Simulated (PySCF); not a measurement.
**CH11NSi3: NMR shifts, electronic excitations and K edges in gas and solvents**

Aim: compute the NMR shifts, electronic excitations and K edges of CH11NSi3 (`N[SiH2][SiH2]C[SiH3]`), and see what a dielectric continuum does where one was used.

The runs use PySCF 2.14.0, with density-fitted response routines of our own; the level of theory stands in each step. All values are computed, except where a source is named. Atoms are numbered from 0 throughout.

## (1) Starting geometry

16 atoms, charge 0, multiplicity 1; geometry from: GFN2-xTB.

Bonds of the start (Å): N0–Si1 1.73, Si1–Si2 2.30, Si2–C3 1.91, C3–Si4 1.89, N0–H5 1.01, N0–H6 1.01, Si1–H7 1.48, Si1–H8 1.47, Si2–H9 1.47, Si2–H10 1.48, C3–H11 1.09, C3–H12 1.09, Si4–H13 1.47, Si4–H14 1.46, Si4–H15 1.47.

## (2) Relaxing the molecule at PBE0-D3(BJ)/def2-SVP

What the job is given:

```
{"job": {"xc": "PBE0", "basis": "def2-SVP", "d3": "d3bj", "grid": 1, "kind": "geom"}, "charge": 0, "multiplicity": 1}
N     -3.152119     0.011672    -0.212136
Si    -1.656167     0.351758     0.579962
Si    -0.043516    -0.771006    -0.620311
C      1.611112    -0.792370     0.324718
Si     2.402761     0.902039     0.628759
H     -3.378845    -0.939421    -0.452574
H     -3.986501     0.487319     0.091622
H     -1.665081    -0.002475     2.018086
H     -1.591122     1.817453     0.544366
H      0.226605    -0.206820    -1.952197
H     -0.396015    -2.182652    -0.886998
H      1.460519    -1.286492     1.285726
H      2.318696    -1.414987    -0.223244
H      3.666696     0.741744     1.357418
H      2.681536     1.559204    -0.649990
H      1.493843     1.733978     1.422866
```

The log of the run:

```text
step   0  E = -967.14839757  max force = 0.022453
step   1  E = -967.15378089  max force = 0.006875
step   2  E = -967.15433673  max force = 0.002730
step   3  E = -967.15439549  max force = 0.000308
step   4  E = -967.15440492  max force = 0.000373
optimisation converged
```

Run time: 39 s. Hardware: 1 thread, shared host.

The steps of the relaxation:

```
step  energy from step 0 (eV)  largest force component (eV/Å)
   0                   0.0000                          1.1546
   1                  -0.1465                          0.3535
   2                  -0.1616                          0.1404
   3                  -0.1632                          0.0158
   4                  -0.1635                          0.0192
```

Close pairs (by a distance rule), those that changed most:

```
   bond  before (Å)  after (Å)  change (Å)
Si1–Si2       2.303      2.347      +0.045
Si4–H14       1.465      1.495      +0.031
Si4–H15       1.466      1.497      +0.031
 Si1–H8       1.468      1.496      +0.028
Si4–H13       1.468      1.496      +0.028
 Si1–H7       1.481      1.509      +0.027
 Si2–H9       1.471      1.498      +0.026
Si2–H10       1.479      1.501      +0.022
```

The final coordinates are the input of the step that follows.

```
                         at the end point                value
  point group (found at 0.08 Å tolerance)                   C1
rotational constants (GHz, main isotopes)  4.579, 1.020, 0.889
                        dipole moment (D)                 1.56
```

## (3) Shielding tensors: PBE0/pcSseg-1 in acetonitrile

What the job is given:

```
{"job": {"kind": "nmr", "xc": "PBE0", "basis": "pcSseg-1", "solvent": "acetonitrile", "pop": true}, "charge": 0, "multiplicity": 1}
N     -2.879747    -0.352341    -0.558547
Si    -1.386125     0.013406     0.251871
Si     0.326808    -1.124743    -0.879609
C      1.924830    -1.139357     0.129418
Si     2.630511     0.565033     0.495842
H     -3.103823    -1.322348    -0.752292
H     -3.719088     0.157471    -0.303300
H     -1.306783    -0.364707     1.710065
H     -1.193199     1.495808     0.198358
H      0.573812    -0.485650    -2.211428
H     -0.127817    -2.531859    -1.138342
H      1.729463    -1.650483     1.087862
H      2.682576    -1.736148    -0.406473
H      3.902785     0.468351     1.276423
H      2.906830     1.300577    -0.776401
H      1.646511     1.362735     1.292884
```

With the program's defaults for keys left out, this is: GIAO PBE0/pcSseg-1 NMR shielding, non-relativistic, IEF-PCM acetonitrile.

The log of the run:

```text
coarse grid: 13840 points
cycle   1  E = -967.3741214345  dE = -9.146e-02  |g| = 4.788e-01  |ddm| = 3.443e+00
cycle   2  E = -967.3374613744  dE =  3.666e-02  |g| = 6.185e-01  |ddm| = 9.378e-01
cycle   3  E = -967.4253481964  dE = -8.789e-02  |g| = 4.224e-02  |ddm| = 5.744e-01
cycle   4  E = -967.4256490890  dE = -3.009e-04  |g| = 1.913e-02  |ddm| = 4.877e-02
cycle   5  E = -967.4257283414  dE = -7.925e-05  |g| = 5.366e-03  |ddm| = 1.973e-02
cycle   6  E = -967.4257356410  dE = -7.300e-06  |g| = 6.057e-04  |ddm| = 5.952e-03
final grid: 117072 points
cycle   7  E = -967.4498768208  dE = -1.415e-05  |g| = 6.596e-03  |ddm| = 1.714e-02
cycle   8  E = -967.4498686796  dE =  8.141e-06  |g| = 8.903e-03  |ddm| = 1.253e-02
cycle   9  E = -967.4498865532  dE = -1.787e-05  |g| = 3.758e-04  |ddm| = 7.088e-03
cycle  10  E = -967.4498865698  dE = -1.658e-08  |g| = 1.541e-04  |ddm| = 4.350e-04
cycle  11  E = -967.4498865753  dE = -5.546e-09  |g| = 4.267e-05  |ddm| = 1.707e-04
cycle  12  E = -967.4498865758  dE = -4.295e-10  |g| = 7.328e-06  |ddm| = 4.818e-05
converged SCF energy = -967.4498865758

GIAO shielding tensors (ppm)
atom      isotropic    diamagn.    paramagn.     s11        s22        s33       span
  0 N      269.765     316.125     -46.360    232.856    266.135    310.305     77.448
  1 Si     400.283     880.415    -480.132    348.547    378.216    474.087    125.540
  2 Si     420.167     881.974    -461.807    391.392    396.602    472.507     81.115
  3 C      201.772     258.020     -56.248    191.792    202.384    211.138     19.345
  4 Si     417.540     879.463    -461.923    388.036    396.802    467.783     79.747
  5 H       31.119      29.864       1.255     22.954     28.143     42.261     19.307
  6 H       30.840      28.204       2.636     22.564     26.276     43.680     21.116
  7 H       26.410      30.747      -4.337     22.202     26.193     30.837      8.635
  8 H       26.403      30.693      -4.290     22.963     26.195     30.051      7.088
  9 H       27.427      30.838      -3.411     24.212     26.006     32.063      7.850
 10 H       27.210      30.467      -3.257     23.479     25.763     32.388      8.909
 11 H       31.291      31.629      -0.339     26.187     28.573     39.112     12.924
 12 H       31.013      28.644       2.369     25.119     28.125     39.795     14.677
 13 H       27.246      28.019      -0.773     23.700     24.844     33.193      9.493
 14 H       27.483      29.058      -1.575     24.313     25.820     32.316      8.003
 15 H       27.624      29.708      -2.084     23.668     27.409     31.795      8.127
```

Run time: 19 s. Hardware: 1 thread, shared host.

The references, computed at this level on geometries of the same kind, shield at (ppm): ¹H TMS 31.24, ¹³C TMS 185.5, ²⁹Si TMS 351.8, ¹⁵N NH3 268.5. Their shielding less the atom's gives the shift. The references are single molecules in the same continuum, so shifts against H2O, NH3, PH3, H3PO4 or CFCl3 are not on the usual liquid scales and can be off by tens of ppm. Atoms listed in one row are averaged.

```
        atoms                            environment  σ (ppm)  δ (ppm)
           C3                 sp3 CH2 bonded to 2 Si    201.8    -16.3
       H7, H8  hydrogen on a silicon bonded to N, Si    26.41     4.83
      H9, H10  hydrogen on a silicon bonded to C, Si    27.32     3.92
H13, H14, H15      hydrogen on a silicon bonded to C    27.45     3.79
       H5, H6    hydrogen on a nitrogen bonded to Si    30.98     0.26
     H11, H12  hydrogen on an sp3 CH2 bonded to 2 Si    31.15     0.09
           N0             nitrogen bonded to Si, 2 H    269.8     -1.2
          Si1           silicon bonded to N, Si, 2 H    400.3    -48.5
          Si4               silicon bonded to C, 3 H    417.5    -65.8
          Si2           silicon bonded to C, Si, 2 H    420.2    -68.4
```

The run also stored atomic charges by several schemes (e):

```
atoms  Mulliken    IAO  Hirshfeld  ESP fit
   N0     -0.66  -0.84      -0.32    -1.15
  Si1      0.48   0.59       0.27     0.61
  Si2      0.29   0.44       0.24     0.27
   C3     -0.85  -0.82      -0.24    -0.49
  Si4      0.49   0.60       0.31     0.45
```

Mayer bond orders: N0–Si1 1.05, Si1–Si2 0.92, Si2–C3 0.91, C3–Si4 0.93.

## (4) Shielding tensors: PBE0/pcSseg-1 in dichloromethane

Settings changed since step 3:

```diff
@@ -1,2 +1,2 @@
-{"job": {"kind": "nmr", "xc": "PBE0", "basis": "pcSseg-1", "solvent": "acetonitrile", "pop": true}, "charge": 0, "multiplicity": 1}
+{"job": {"kind": "nmr", "xc": "PBE0", "basis": "pcSseg-1", "solvent": "dichloromethane", "pop": false}, "charge": 0, "multiplicity": 1}
 N     -2.879747    -0.352341    -0.558547
```

Method: GIAO PBE0/pcSseg-1 NMR shielding, non-relativistic, IEF-PCM dichloromethane.

The log of the run:

```text
coarse grid: 13840 points
cycle   1  E = -967.3731562179  dE = -9.055e-02  |g| = 4.796e-01  |ddm| = 3.443e+00
cycle   2  E = -967.3361467683  dE =  3.701e-02  |g| = 6.201e-01  |ddm| = 9.369e-01
cycle   3  E = -967.4245066275  dE = -8.836e-02  |g| = 4.289e-02  |ddm| = 5.779e-01
cycle   4  E = -967.4248209684  dE = -3.143e-04  |g| = 1.917e-02  |ddm| = 4.945e-02
cycle   5  E = -967.4249003311  dE = -7.936e-05  |g| = 5.441e-03  |ddm| = 1.980e-02
cycle   6  E = -967.4249078659  dE = -7.535e-06  |g| = 6.130e-04  |ddm| = 6.012e-03
final grid: 117072 points
cycle   7  E = -967.4490558396  dE = -1.414e-05  |g| = 6.600e-03  |ddm| = 1.715e-02
cycle   8  E = -967.4490476236  dE =  8.216e-06  |g| = 8.919e-03  |ddm| = 1.254e-02
cycle   9  E = -967.4490655852  dE = -1.796e-05  |g| = 3.756e-04  |ddm| = 7.124e-03
cycle  10  E = -967.4490656018  dE = -1.659e-08  |g| = 1.547e-04  |ddm| = 4.348e-04
cycle  11  E = -967.4490656074  dE = -5.606e-09  |g| = 4.236e-05  |ddm| = 1.723e-04
cycle  12  E = -967.4490656078  dE = -4.181e-10  |g| = 7.476e-06  |ddm| = 4.705e-05
converged SCF energy = -967.4490656078

GIAO shielding tensors (ppm)
atom      isotropic    diamagn.    paramagn.     s11        s22        s33       span
  0 N      269.504     315.998     -46.493    232.482    265.785    310.246     77.764
  1 Si     400.370     880.418    -480.048    348.653    378.279    474.180    125.527
  2 Si     420.311     881.978    -461.667    391.620    396.750    472.564     80.944
  3 C      201.696     258.003     -56.306    191.676    202.303    211.111     19.435
  4 Si     417.682     879.473    -461.790    388.244    397.045    467.758     79.514
  5 H       31.197      29.923       1.274     23.037     28.268     42.285     19.247
  6 H       30.904      28.263       2.641     22.630     26.384     43.697     21.067
  7 H       26.403      30.730      -4.326     22.194     26.190     30.826      8.632
  8 H       26.385      30.659      -4.274     22.938     26.175     30.041      7.103
  9 H       27.399      30.802      -3.404     24.174     25.970     32.052      7.878
 10 H       27.217      30.470      -3.254     23.483     25.777     32.390      8.908
 11 H       31.332      31.676      -0.344     26.242     28.629     39.126     12.884
 12 H       31.047      28.695       2.352     25.164     28.169     39.807     14.642
 13 H       27.243      28.014      -0.772     23.693     24.844     33.191      9.497
 14 H       27.467      29.037      -1.570     24.291     25.803     32.307      8.015
 15 H       27.612      29.684      -2.071     23.650     27.399     31.788      8.138
```

Run time: 17 s. Hardware: 1 thread, shared host.

This run: δ C3 -16.4, N0 -1.3, Si1 -48.6, Si4 -65.9, H7 4.85, H9 3.94 ppm (means over like atoms).

[end of part 1 of 2]
